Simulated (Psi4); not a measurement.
# TiF4 (SMILES [F][Ti]([F])([F])[F]): B3LYP/6-31G(d) (spherical functions)

Aim: the vertical ionisation energy of TiF4 at B3LYP/6-31G* (spherical functions), from 2 runs. 

The calculation is run with Psi4 1.11.

4 further runs of the same task are left out: 4 that didn't finish.

## (1) Starting point

TiF4 has 5 atoms, charge 0, and is taken as a singlet. SMILES: `[F][Ti]([F])([F])[F]`. The coordinates come from a PBE0-D4/def2-TZVP relaxation.

Bond lengths: F1–Ti2 1.740 Å, Ti2–F3 1.740 Å, Ti2–F4 1.740 Å, Ti2–F5 1.740 Å. Angles: F1–Ti2–F3 109.5°, F1–Ti2–F4 109.5°, F1–Ti2–F5 109.5°, F3–Ti2–F4 109.5°, F3–Ti2–F5 109.5°, F4–Ti2–F5 109.5°.

## (2) Energy and gradient at B3LYP/6-31G(d) (spherical functions)

Input file input.in:

```
memory 2200 MB

molecule {
  0 1
  F
  Ti 1 1.739525
  F 2 1.739531 1 109.46771
  F 2 1.739519 1 109.47046 3 -120.00217
  F 2 1.739518 4 109.4615 1 119.9992
  units angstrom
  symmetry c1
  no_reorient
  no_com
}

set {
  basis 6-31G*
  puream true
  e_convergence 1e-09
  d_convergence 1e-08
  scf_type pk
  dft_radial_points 99
  dft_spherical_points 590
}

E, wfn = gradient("b3lyp", return_wfn=True)
print_variables()
```

Launch:

```console
psi4 -i input.in -o input.out -n 1
```

input.out:

```text
[...]
  Running in c1 symmetry.
[...]
  Nuclear repulsion =  331.469194435593749
[...]
  Multiplicity = 1
[...]
  Nalpha       = 29
  Nbeta        = 29
[...]
    Number of basis functions: 90
[...]
   @RKS iter   1: -1248.66158087212716   -1.04675e+00   1.18713e-02 ADIIS/DIIS
[...]
   @RKS iter  11: -1249.07239476958603   -2.27374e-12   7.50805e-10 DIIS
[...]
    Orbital Energies [Eh]
    ---------------------
    Doubly Occupied:
       1A   -179.015086     2A    -24.713664     3A    -24.713638
       4A    -24.713636     5A    -24.713635     6A    -20.065307
       7A    -16.777912     8A    -16.777912     9A    -16.777911
      10A     -2.503454    11A     -1.621774    12A     -1.621772
      13A     -1.621771    14A     -1.176243    15A     -1.160660
      16A     -1.160658    17A     -1.160654    18A     -0.488037
      19A     -0.488035    20A     -0.488029    21A     -0.473264
      22A     -0.473257    23A     -0.464339    24A     -0.442320
      25A     -0.442319    26A     -0.442318    27A     -0.425133
      28A     -0.425131    29A     -0.425129
[...]
  @RKS Final Energy: -1249.07239476958603
   => Energetics <=
    Nuclear Repulsion Energy =            331.4691944355937494
    One-Electron Energy =               -2381.2583608092113536
    Two-Electron Energy =                 868.4895108318100938
    DFT Exchange-Correlation Energy =     -67.7727392277784588
    Empirical Dispersion Energy =           0.0000000000000000
    VV10 Nonlocal Energy =                  0.0000000000000000
    Total Energy =                      -1249.0723947695860261
[...]
 Multipole Moments:
 ------------------------------------------------------------------------------------
     Multipole            Electronic (a.u.)      Nuclear  (a.u.)        Total (a.u.)
 ------------------------------------------------------------------------------------
 L = 1.  Multiply by 2.5417464519 to convert [e a0] to [Debye]
 Dipole X            :          0.0000953           -0.0000253            0.0000700
 Dipole Y            :         -0.0001338            0.0000352           -0.0000985
 Dipole Z            :         -0.0000048            0.0000014           -0.0000034
 Magnitude           :                                                    0.0001209
[...]
  -Total Gradient:
     Atom            X                  Y                   Z
    ------   -----------------  -----------------  -----------------
       1        0.000058433412     0.000002915556    -0.003872148154
       2        0.000007243513    -0.000003546636     0.000000981239
       3       -0.000061111964    -0.003518711636     0.001257127316
       4       -0.003006136579     0.001749325576     0.001200191307
       5        0.003138990236     0.001720593171     0.001224991621
[...]
```

Run time: 22 s. Hardware: 1 thread of AMD EPYC 7B13 (Zen 3), shared host; peak memory 0.94 GiB.

## (3) The doublet cation, same level

Input file f4ti.dat:

```
memory 2200 mb

molecule {
  1 2
  F      0.175050    -0.756690     1.556510
  Ti    -0.000010     0.000040     0.000020
  F     -1.250130     1.207040     0.079520
  F     -0.427660    -1.200750    -1.183680
  F      1.502740     0.750380    -0.452370
  units angstrom
  symmetry c1
  no_reorient
  no_com
}

set {
  basis 6-31G*
  reference uks
  puream true
  e_convergence 1e-09
  d_convergence 1e-08
  scf_type pk
  dft_radial_points 99
  dft_spherical_points 590
  maxiter 100
}

e_tot, wfn = gradient('b3lyp', return_wfn=True)
oeprop(wfn, 'QUADRUPOLE', 'DIPOLE', 'LOWDIN_CHARGES')
```

Launch:

```console
psi4 -i f4ti.dat -o f4ti.out -n 1
```

f4ti.out:

```text
[...]
  Running in c1 symmetry.
[...]
  Nuclear repulsion =  331.469148447918315
[...]
  Multiplicity = 2
[...]
  Nalpha       = 29
  Nbeta        = 28
[...]
    Number of basis functions: 90
[...]
   @UKS iter   1: -1248.26969754691936   -6.54865e-01   8.98043e-03 ADIIS/DIIS
[...]
   @UKS iter  37: -1248.54305623245591   -5.84350e-11   7.26505e-09 DIIS
[...]
   @S^2 Observed:                7.681386879E-01
[...]
  @UKS Final Energy: -1248.54305623245591
   => Energetics <=
    Nuclear Repulsion Energy =            331.4691484479183146
    One-Electron Energy =               -2364.3491376382939961
    Two-Electron Energy =                 851.7035145977778257
    DFT Exchange-Correlation Energy =     -67.3665816398582251
    Empirical Dispersion Energy =           0.0000000000000000
    VV10 Nonlocal Energy =                  0.0000000000000000
    Total Energy =                      -1248.5430562324561379
[...]
  -Total Gradient:
     Atom            X                  Y                   Z
    ------   -----------------  -----------------  -----------------
       1        0.001185334838     0.003979787406    -0.006750115509
       2        0.000009319086    -0.000004349029    -0.000008092474
       3        0.004523901848    -0.006416138967    -0.001802442507
       4        0.000235372287     0.006387504514     0.004975667993
       5       -0.005871101463    -0.003899245385     0.003806442723
[...]
 Multipole Moments:
 ------------------------------------------------------------------------------------
     Multipole            Electronic (a.u.)      Nuclear  (a.u.)        Total (a.u.)
 ------------------------------------------------------------------------------------
 L = 1.  Multiply by 2.5417464519 to convert [e a0] to [Debye]
 Dipole X            :          0.0004163           -0.0004157            0.0000006
 Dipole Y            :         -0.0012443            0.0013228            0.0000785
 Dipole Z            :         -0.0004763            0.0004913            0.0000150
 Magnitude           :                                                    0.0000800
 L = 2.  Multiply by 1.3450342976 to convert [e a0^2] to [Debye ang]
 Quadrupole XX       :       -152.2812916          129.6699811          -22.6113105
 Quadrupole XY       :          0.0098344           -0.0088935            0.0009409
[...]
```

It took 63 s on 1 thread of AMD EPYC 7B13 (Zen 3), shared host; peak memory 0.94 GiB.

## (4) Outcome

Level: B3LYP/6-31G* (spherical functions).

| quantity | value |
| --- | --- |
| singlet TiF4: total energy | -1249.07239 Eh |
| singlet TiF4: dipole moment | 0.00 D |
| singlet TiF4: HOMO energy | -11.57 eV |
| singlet TiF4: LUMO energy | -2.96 eV |
| singlet TiF4: HOMO–LUMO gap | 8.60 eV |
| singlet TiF4: largest force on an atom | 0.199 eV/Å |
| doublet cation: total energy | -1248.54306 Eh |
| doublet cation: HOMO energy (highest over α and β) | -18.65 eV |
| doublet cation: LUMO energy (lowest over α and β) | -17.25 eV |
| doublet cation: ⟨S²⟩ | 0.768 |
| doublet cation: largest force on an atom | 0.417 eV/Å |
| vertical ionisation energy (to the doublet cation) | 14.404 eV |

What this shows: The vertical ionisation energy comes to 14.40 eV (1390 kJ/mol). The negative HOMO energy of the first species, 11.57 eV, lies 2.84 eV below that difference.
